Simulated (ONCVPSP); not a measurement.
# An ONCV potential for thorium, from input to tests

Task: generate the file, and judge it by its errors in other configurations, its logarithmic derivatives, its ghosts and its cutoff.

Program: ONCVPSP 4.0.1.1 (patched build). Reference atom: PBE, scalar-relativistic, spherical and spin-unpolarised. All values are calculated.

## (1) The atom and the settings

Typed settings, in words:

- element: thorium (Th, Z = 90)
- type: optimised norm-conserving Vanderbilt (ONCV)
- frozen core: [Xe] 4f14 5d10
- valence charge: 12
- reference configuration: 6s2 6p6 6d2 7s2
- partial waves: 6s+7s: rc 2.70 bohr, ncon 4, nbas 9, qcut 4.9 1/bohr, 2 projectors; 6p: rc 2.80 bohr, ncon 3, nbas 8, qcut 5.6 1/bohr, 3 projectors, debl 2.4 Ha; 6d: rc 4.00 bohr, ncon 4, nbas 9, qcut 4 1/bohr, 1 projector; f scattering state at 0.26 Ha: rc 3.95 bohr, ncon 4, nbas 9, qcut 3.2 1/bohr, 1 projector
- local potential: polynomial inside 2.60 bohr (lpopt 5, dvloc0 -1 Ha)
- core correction: Teter function, fcfact 2.25, rcfact 1.55

The outer shells as boxes (Hund's rule for the drawing; the calculation is spin-unpolarised):

```
[Xe] core
4f [↑↓][↑↓][↑↓][↑↓][↑↓][↑↓][↑↓]
5d [↑↓][↑↓][↑↓][↑↓][↑↓]
6s [↑↓]
6p [↑↓][↑↓][↑↓]
6d [↑ ][↑ ][  ][  ][  ]
7s [↑↓]
```

The nodes and maxima of the atom's own shells, from an earlier all-electron run, set the scale for the radii.

All-electron outer shells of the reference configuration (PBE, scalar-relativistic, ld1.x):

```
shell  level (eV)  outermost node (bohr)  outermost maximum (bohr)
   6s      -45.89                   0.81                      1.42
   6p      -23.33                   0.93                      1.67
   7s       -4.41                   1.82                      3.53
   5f       -3.80                   0.46                      1.15
   6d       -3.08                   1.13                      2.43
   7p       -1.25                   2.27                      4.89
```

## (2) Generating the potential

File Th.dat:

```
# ATOM AND REFERENCE CONFIGURATION
# atsym  z   nc   nv     iexc    psfile
  Th 90.00   13    4        4      upf
#
#   n    l    f
    1    0    2.00
    2    0    2.00
    2    1    6.00
    3    0    2.00
    3    1    6.00
    3    2   10.00
    4    0    2.00
    4    1    6.00
    4    2   10.00
    4    3   14.00
    5    0    2.00
    5    1    6.00
    5    2   10.00
    6    0    2.00
    6    1    6.00
    6    2    2.00
    7    0    2.00
#
# PSEUDOPOTENTIAL AND OPTIMIZATION
# lmax
    3
#
#   l,   rc,      ep,       ncon, nbas, qcut
    0    2.70    0.00    4    9    4.90
    1    2.80    0.00    3    8    5.60
    2    4.00    0.00    4    9    4.00
    3    3.95    0.26    4    9    3.20
#
# LOCAL POTENTIAL
# lloc, lpopt,  rc(5),   dvloc0
    4    5    2.60   -1.00
#
# VANDERBILT-KLEINMAN-BYLANDER PROJECTORs
# l, nproj, debl
    0    2    1.40
    1    3    2.40
    2    1    0.50
    3    1    3.90
#
# MODEL CORE CHARGE
# icmod, fcfact, rcfact
    3    2.25    1.55
#
# LOG DERIVATIVE ANALYSIS
# epsh1, epsh2, depsh
   -3.00    5.00    0.02
#
# OUTPUT GRID
# rlmax, drl
    6.00    0.01
#
# TEST CONFIGURATIONS
# ncnf
    4
# nvcnf
#   n    l    f
    4
    6    0    2.00
    6    1    6.00
    6    2    2.00
    7    0    1.00
#
    4
    6    0    2.00
    6    1    6.00
    6    2    2.00
    7    0    0.00
#
    4
    6    0    2.00
    6    1    6.00
    6    2    1.00
    7    0    0.00
#
    5
    6    0    2.00
    6    1    6.00
    6    2    2.00
    7    0    0.00
    7    1    2.00
#
```

Command:

```sh
$ oncvpsp.x < Th.dat > Th.out
```

Output in Th.out (without the consistency checks and plot data):

```text
ONCVPSP  (Optimized Norm-Conservinng Vanderbilt PSeudopotential)
scalar-relativistic version 4.0.1.1, modified

#   n    l    f        energy (Ha)
    1    0    2.00    -4.0447726E+03
    2    0    2.00    -7.5002768E+02
    2    1    6.00    -6.2731186E+02
    3    0    2.00    -1.8798096E+02
    3    1    6.00    -1.5373640E+02
    3    2   10.00    -1.2311314E+02
    4    0    2.00    -4.7265239E+01
    4    1    6.00    -3.6074796E+01
    4    2   10.00    -2.4498755E+01
    4    3   14.00    -1.2105413E+01
    5    0    2.00    -1.0409848E+01
    5    1    6.00    -7.0031637E+00
    5    2   10.00    -3.3403573E+00
    6    0    2.00    -1.6863240E+00
    6    1    6.00    -8.5732192E-01
    6    2    2.00    -1.1335384E-01
    7    0    2.00    -1.6218863E-01

Reference configufation results
  iterations    23
  all-electron total energy (Ha)   -2.64476124D+04

Begin loop to  construct optimized pseudo wave functions
and semi-local pseudopoentials for all angular momenta

Calculating optimized projector #   1

 for l=   0

    Fraction of norm inside rc  0.979485
    Optimizing pswf for qcut=   4.90 a_B^-1,  ecut=  12.00 Ha
    Residual kinetic energy error=  4.76D-07 Ha

    Energy error per electron        Cutoff
         Ha          eV             Ha
         0.01000     0.27211        5.20
         0.00100     0.02721        7.59
         0.00010     0.00272        9.16
         0.00001     0.00027       10.64

Calculating optimized projector #   2

 for l=   0

    Fraction of norm inside rc  0.130669
    Optimizing pswf for qcut=   4.90 a_B^-1,  ecut=  12.00 Ha
    Residual kinetic energy error=  1.52D-06 Ha

    Energy error per electron        Cutoff
         Ha          eV             Ha
         0.01000     0.27211        4.23
         0.00100     0.02721        7.46
         0.00010     0.00272        9.36
         0.00001     0.00027       11.03

   Wellstate for l =  1  n =  9
     eigenvalue =   1.5427
     asymptotic potential =   2.0427
     half-point radius =  5.9849

   Wellstate for l =  1  n = 10
     eigenvalue =   3.9427
     asymptotic potential =   4.4427
     half-point radius =  4.8537

Calculating optimized projector #   1

 for l=   1

    Fraction of norm inside rc  0.918970
    Optimizing pswf for qcut=   5.59 a_B^-1,  ecut=  15.64 Ha
    Residual kinetic energy error=  2.82D-08 Ha

    Energy error per electron        Cutoff
         Ha          eV             Ha
         0.01000     0.27211        3.51
         0.00100     0.02721        8.25
         0.00010     0.00272       10.53
         0.00001     0.00027       12.35

Calculating optimized projector #   2

 for l=   1

    Fraction of norm inside rc  0.152482
    Optimizing pswf for qcut=   5.59 a_B^-1,  ecut=  15.64 Ha
    Residual kinetic energy error=  2.69D-07 Ha

    Energy error per electron        Cutoff
         Ha          eV             Ha
         0.01000     0.27211        4.27
         0.00100     0.02721        9.55
         0.00010     0.00272       11.82
         0.00001     0.00027       13.43

Calculating optimized projector #   3

 for l=   1

    Fraction of norm inside rc  0.126544
    Optimizing pswf for qcut=   5.59 a_B^-1,  ecut=  15.64 Ha
    Residual kinetic energy error=  3.66D-05 Ha

    Energy error per electron        Cutoff
         Ha          eV             Ha
         0.01000     0.27211        9.14
         0.00100     0.02721       11.84
         0.00010     0.00272       14.50
         0.00001     0.00027       25.24

Calculating optimized projector #   1

 for l=   2

    Fraction of norm inside rc  0.784575
    Optimizing pswf for qcut=   4.00 a_B^-1,  ecut=   8.00 Ha
    Residual kinetic energy error=  2.09D-08 Ha

    Energy error per electron        Cutoff
         Ha          eV             Ha
         0.01000     0.27211        3.19
         0.00100     0.02721        4.43
         0.00010     0.00272        5.40
         0.00001     0.00027        6.30

WARNING wellstate: localized bound state found for n= 5 l= 3
WARNING this state with energy -0.13981860
WARNING will be used for the first projector

Calculating optimized projector #   1

 for l=   3

    Fraction of norm inside rc  0.983357
    Optimizing pswf for qcut=   3.20 a_B^-1,  ecut=   5.13 Ha
    Residual kinetic energy error=  6.25D-03 Ha

    Energy error per electron        Cutoff
         Ha          eV             Ha
         0.01000     0.27211        5.26
         0.00100     0.02721       17.28
         0.00010     0.00272       23.16
         0.00001     0.00027       32.72

Construct Vanderbilt / Kleinmman-Bylander projectors

B matrix Hermiticity error, ll=   0
   1   2    1.4318E-04

  Orthonormal projector coefficients  3.4013E+00  6.1200E-01

B matrix Hermiticity error, ll=   1
   1   2    1.9470E-04
   1   3   -3.8117E-04
   2   3    1.4415E-04

  Orthonormal projector coefficients  4.4089E+00  1.2381E+00  2.5580E-01

Model core correction analysis
  based on d2Exc/dn_idn_j

d2excae - all-electron derivatives

   -2.454047D-02   -1.958809D-02   -5.621193D-03   -1.621668D-03
   -1.958805D-02   -2.108833D-02   -1.048571D-02   -3.033175D-03
   -5.621084D-03   -1.048564D-02   -1.595622D-02   -1.420361D-02
   -1.621489D-03   -3.032568D-03   -1.420137D-02   -2.079704D-02

d2excps - pseudofunction derivatives with no core correction

   -3.860716D-02   -2.478523D-02   -6.878310D-03   -3.257065D-03
   -2.478627D-02   -2.347054D-02   -1.102877D-02   -3.651720D-03
   -6.878411D-03   -1.102868D-02   -1.595708D-02   -1.434661D-02
   -3.257887D-03   -3.651124D-03   -1.434438D-02   -2.098076D-02

rms 2nd derivative error    4.089021E-03

rmatch, rhocmatch    1.3500    2.8865

Teter function model core charge with specified parameters

d2excps - pseudofunction derivatives with core correction

   -2.492794D-02   -1.844992D-02   -5.835692D-03   -2.078164D-03
   -1.844996D-02   -1.919877D-02   -1.011629D-02   -3.275497D-03
   -5.835583D-03   -1.011618D-02   -1.561883D-02   -1.425870D-02
   -2.078034D-03   -3.274943D-03   -1.425644D-02   -2.079085D-02

rms 2nd derivative error    6.768708E-04

Pseudoatom total energy  -36.420069

Diagnostic tests using Vanderbilt-Kleinman-Bylander pseudopotentials
  1 or more projectors used as specified by nproj input data

   l    rcore       rmatch      e in        delta e   norm test  slope test

   0   2.7021365   2.7841793  -1.6863240   0.0000007   1.0001495   1.0001392
   0   2.7021365   2.7841793  -0.1621886   0.0000007   1.0000204   1.0000163

   1   2.8008843   2.8859253  -0.8573219   0.0000000   1.0000903   1.0000915
   1   2.8008843   2.8859253   1.5426781   0.0000272   1.0001656   1.0001656
   1   2.8008843   2.8859253   3.9426781   0.0000682   1.0002639   1.0002639

   2   4.0102737   4.1320343  -0.1133538  -0.0000001   0.9999994   1.0000019

   3   3.9625801   4.0828926  -0.1398186  -0.0000007   0.9999804   0.9999810

 Testing for bound ghosts
   n   l    E NL Schr. Eq   E Basis Diag.   E Cutoff

   1   0       -1.686323       -1.686323     48.21
   2   0       -0.162188       -0.155765     48.21

   2   1       -0.857322       -0.857322     50.60

   3   2       -0.113354       -0.113299     21.45

   4   3       -0.139819       -0.139731     24.87

 Testing for highly-localized positive-energy ghosts
       l    <radius>/rc     E Basis Diag.   E Cutoff

Test configuration 0

   n   l     f        eae           eps        diff
   1   0  2.0000-4044.77262417
   2   0  2.0000 -750.02767803
   2   1  6.0000 -627.31186251
   3   0  2.0000 -187.98095649
   3   1  6.0000 -153.73640366
   3   2 10.0000 -123.11313546
   4   0  2.0000  -47.26523905
   4   1  6.0000  -36.07479556
   4   2 10.0000  -24.49875477
   4   3 14.0000  -12.10541337
   5   0  2.0000  -10.40984848
   5   1  6.0000   -7.00316370
   5   2 10.0000   -3.34035729
   6   0  2.0000   -1.68632397   -1.68632329    6.78D-07
   6   1  6.0000   -0.85732192   -0.85732190    2.52D-08
   6   2  2.0000   -0.11335384   -0.11335397   -1.27D-07
   7   0  2.0000   -0.16218863   -0.16218794    6.91D-07

    Total energies and differences
      AE_ref= -2.64476124D+04  AE_tst= -2.64476124D+04  dif=  0.00D+00
      PS_ref= -3.64200686D+01  PS_tst= -3.64200686D+01  dif= -2.84D-14
      PSP excitation error=  2.84D-14

Test configuration 1

   n   l     f        eae           eps        diff
   1   0  2.0000-4044.99569928
   2   0  2.0000 -750.24990932
   2   1  6.0000 -627.53409367
   3   0  2.0000 -188.20326406
   3   1  6.0000 -153.95871245
   3   2 10.0000 -123.33538833
   4   0  2.0000  -47.48758029
   4   1  6.0000  -36.29712088
   4   2 10.0000  -24.72105351
   4   3 14.0000  -12.32771647
   5   0  2.0000  -10.63197385
   5   1  6.0000   -7.22516764
   5   2 10.0000   -3.56201572
   6   0  2.0000   -1.90733958   -1.90833357   -9.94D-04
   6   1  6.0000   -1.07788458   -1.07779524    8.93D-05
   6   2  2.0000   -0.31794368   -0.31770226    2.41D-04
   7   0  1.0000   -0.34753966   -0.34776103   -2.21D-04

    Total energies and differences
      AE_ref= -2.64476124D+04  AE_tst= -2.64473593D+04  dif=  2.53D-01
      PS_ref= -3.64200686D+01  PS_tst= -3.61668193D+01  dif=  2.53D-01
      PSP excitation error= -1.78D-04

Test configuration 2

   n   l     f        eae           eps        diff
   1   0  2.0000-4045.25366656
   2   0  2.0000 -750.50681002
   2   1  6.0000 -627.79098846
   3   0  2.0000 -188.46018540
   3   1  6.0000 -154.21563114
   3   2 10.0000 -123.59225169
   4   0  2.0000  -47.74443584
   4   1  6.0000  -36.55393882
   4   2 10.0000  -24.97782733
   4   3 14.0000  -12.58449055
   5   0  2.0000  -10.88823896
   5   1  6.0000   -7.48116931
   5   2 10.0000   -3.81739621
   6   0  2.0000   -2.16075220   -2.16316345   -2.41D-03
   6   1  6.0000   -1.32890912   -1.32879775    1.11D-04
   6   2  2.0000   -0.54738797   -0.54693939    4.49D-04

    Total energies and differences
      AE_ref= -2.64476124D+04  AE_tst= -2.64469116D+04  dif=  7.01D-01
      PS_ref= -3.64200686D+01  PS_tst= -3.57185033D+01  dif=  7.02D-01
      PSP excitation error= -7.73D-04

Test configuration 3

   n   l     f        eae           eps        diff
   1   0  2.0000-4045.61028006
   2   0  2.0000 -750.86517096
   2   1  6.0000 -628.14930895
   3   0  2.0000 -188.81771524
   3   1  6.0000 -154.57312420
   3   2 10.0000 -123.94999078
   4   0  2.0000  -48.10096876
   4   1  6.0000  -36.91035753
   4   2 10.0000  -25.33421126
   4   3 14.0000  -12.94081823
   5   0  2.0000  -11.24251011
   5   1  6.0000   -7.83476272
   5   2 10.0000   -4.17006466
   6   0  2.0000   -2.50558719   -2.50613604   -5.49D-04
   6   1  6.0000   -1.66203459   -1.66168016    3.54D-04
   6   2  1.0000   -0.84059150   -0.84086005   -2.69D-04

    Total energies and differences
      AE_ref= -2.64476124D+04  AE_tst= -2.64462200D+04  dif=  1.39D+00
      PS_ref= -3.64200686D+01  PS_tst= -3.50270898D+01  dif=  1.39D+00
      PSP excitation error= -6.24D-04

Test configuration 4

   n   l     f        eae           eps        diff
   1   0  2.0000-4044.86809941
   2   0  2.0000 -750.12249043
   2   1  6.0000 -627.40660976
   3   0  2.0000 -188.07608805
   3   1  6.0000 -153.83152869
   3   2 10.0000 -123.20820627
   4   0  2.0000  -47.36049359
   4   1  6.0000  -36.17002606
   4   2 10.0000  -24.59395644
   4   3 14.0000  -12.20062974
   5   0  2.0000  -10.50488323
   5   1  6.0000   -7.09798097
   5   2 10.0000   -3.43470150
   6   0  2.0000   -1.78029564   -1.78153315   -1.24D-03
   6   1  6.0000   -0.94929257   -0.94891993    3.73D-04
   6   2  2.0000   -0.18436460   -0.18408183    2.83D-04
   7   1  2.0000   -0.08726667   -0.08730012   -3.35D-05

    Total energies and differences
      AE_ref= -2.64476124D+04  AE_tst= -2.64473666D+04  dif=  2.46D-01
      PS_ref= -3.64200686D+01  PS_tst= -3.61740468D+01  dif=  2.46D-01
      PSP excitation error= -3.09D-04
```

Wall time 4.6 s (1 thread of Intel Xeon 6975P-C, shared host).

The projector energies used in the f channel were -0.140 Ha; the program set a typed value aside.

Partial waves on a coarse radial grid (AE all-electron, PS pseudo):

```csv
r (bohr),6d AE,6d PS
0.200,0.0973,0.0019
0.400,0.0517,0.0143
0.600,-0.2360,0.0453
0.800,-0.2706,0.0983
1.000,-0.1245,0.1716
1.200,0.0755,0.2589
1.400,0.2610,0.3509
1.600,0.4070,0.4379
1.800,0.5095,0.5115
2.000,0.5735,0.5664
2.200,0.6070,0.6005
2.400,0.6179,0.6148
2.600,0.6128,0.6127
2.800,0.5970,0.5982
3.000,0.5742,0.5754
3.200,0.5470,0.5478
3.400,0.5174,0.5178
3.600,0.4867,0.4867
3.800,0.4555,0.4555
4.000,0.4247,0.4247
4.200,0.3945,0.3945
4.400,0.3654,0.3654
4.600,0.3375,0.3375
4.800,0.3110,0.3110
5.000,0.2860,0.2860
5.200,0.2625,0.2625
```

Densities times 4π (e/bohr³); a dash where the program caps the true core:

```csv
r (bohr),pseudo valence,true core,model core
0.200,1.318,–,6.31
0.600,2.089,–,4.998
1.000,2.886,–,3.102
1.400,2.726,2.173,1.471
1.800,1.757,0.2151,0.5071
2.200,0.8787,0.02111,0.1152
2.600,0.4186,0.002091,0.01344
3.000,0.2208,0.0002108,0.0002279
3.400,0.1304,2.163e-05,0.0001263
3.800,0.08216,2.301e-06,5.322e-05
4.200,0.05282,2.273e-07,7.267e-08
4.600,0.03387,0,6.2e-06
5.000,0.02151,0,1.138e-06
```

## (3) The configuration tests of the same run

Excitation and ionisation energies from 6s2 6p6 6d2 7s2, with the error of the potential.

| valence configuration | charge | ΔE all-electron (eV) | error AE − PS (meV) |
| --- | --- | --- | --- |
| 6s2 6p6 6d2 7s1 | +1 | 6.886 | -4.8 |
| 6s2 6p6 6d2 7s0 | +2 | 19.070 | -21 |
| 6s2 6p6 6d1 7s0 | +3 | 37.888 | -17 |
| 6s2 6p6 6d2 7s0 7p2 | 0 | 6.686 | -8.4 |

## (4) Logarithmic derivatives

Taken from the files of the generation run. The phase is arctan(r·R′/R) of the radial function R, unwrapped, with energies in Ha. A pole is an energy at which the radial function vanishes at the test radius. The pseudo phase is shifted by a multiple of π to meet the all-electron one at the reference energy. Levels narrower than the energy grid can be missing from the poles. The last column is the largest difference on the grid between −0.5 and +0.5 Ha.

| channel | radius (bohr) | reference (Ha) | poles AE | poles PS | window around the reference with phases within 0.05 rad (Ha) | largest difference near zero (rad) |
| --- | --- | --- | --- | --- | --- | --- |
| s | 2.73 | -0.16 | -1.59, 2.06 | -1.59, 1.83, 3.10 | below 2.0 | 0.003 |
| p | 2.83 | -0.86 | -0.64, 2.77 | -0.64, 2.77 | the whole range | 0.001 |
| d | 4.06 | -0.11 | 0.03, 1.49, 3.82 | 0.03, 1.30, 2.83 | below 0.4 | 0.020 |
| f | 4.01 | -0.14 | -0.12, 1.00, 2.77 | -0.12, 1.78, 3.34 | -0.1 to 0.0 | 0.824 |

Phases (rad) along the scan:

```csv
E (Ha),f AE,f PS,s AE,s PS
-2.98,1.460,1.459,1.351,1.351
-2.54,1.450,1.449,1.304,1.304
-2.10,1.437,1.436,1.168,1.167
-1.66,1.419,1.418,-1.454,-1.454
-1.22,1.392,1.390,-1.785,-1.785
-0.78,1.344,1.343,-1.939,-1.940
-0.34,1.208,1.218,-2.262,-2.263
0.10,-2.160,-2.036,-3.414,-3.416
0.54,-4.336,-3.586,-4.287,-4.292
0.98,-4.702,-4.470,-4.523,-4.529
1.42,-4.940,-4.636,-4.626,-4.638
1.86,-7.394,-4.728,-4.689,-4.718
2.30,-7.762,-4.976,-4.740,-4.880
2.74,-7.850,-7.735,-4.790,-7.739
3.18,-7.925,-7.836,-4.856,-7.868
3.62,-8.130,-7.881,-4.977,-7.934
4.06,-10.643,-7.926,-5.393,-8.017
4.50,-10.901,-8.000,-7.081,-8.210
4.94,-10.964,-8.301,-7.570,-9.427
```

## (5) Plane-wave cutoff and ghosts

Read off the output, the cutoffs (Ha) at which the residual kinetic energy of the hardest occupied pseudo-wave falls to 1 and 0.1 mHa per electron: 8.2 Ha and 11 Ha.

The program's own ghost test: no bound ghost flagged; no localised positive-energy state flagged.

Cutoff (Ha) at which the first wave of each channel reaches a given error (Ha per electron):

```csv
error,s,p,d,f
1.0e-02,5.2,3.5,3.2,5.3
3.2e-03,6.5,6.4,3.8,7.0
1.0e-03,7.6,8.3,4.4,17.3
3.2e-04,8.4,9.5,4.9,21.4
1.0e-04,9.2,10.5,5.4,23.2
3.2e-05,9.9,11.4,5.9,26.4
1.0e-05,10.6,12.3,6.3,32.7
```

## (6) Summary of results

| quantity | value |
| --- | --- |
| cutoffs for 1 and 0.1 mHa per electron, occupied waves | 8.2 Ha and 11 Ha |
| bound ghosts | none found |
| GHOST(+) flags | none at low energy |
| largest test error (AE − PS) | -21 meV, for 6s2 6p6 6d2 7s0 |
| largest phase difference near zero energy, channels read | 0.824 rad |
| rms error of d²Exc/dn², without and with the model core | 4.09 and 0.68 mHa |
| projector energies reset by the program | f: -0.140 Ha |

By total energies transferability is good: the largest error is 21 meV on 19.1 eV, for 6s2 6p6 6d2 7s0. It counts as soft on the atom at that tolerance, with 8.2 Ha needed at the looser tolerance. That counts occupied waves only; other projectors can need more. It is free of bound ghosts as far as tested. Of the channels read, f scatters worst near zero energy, by up to 0.82 rad.
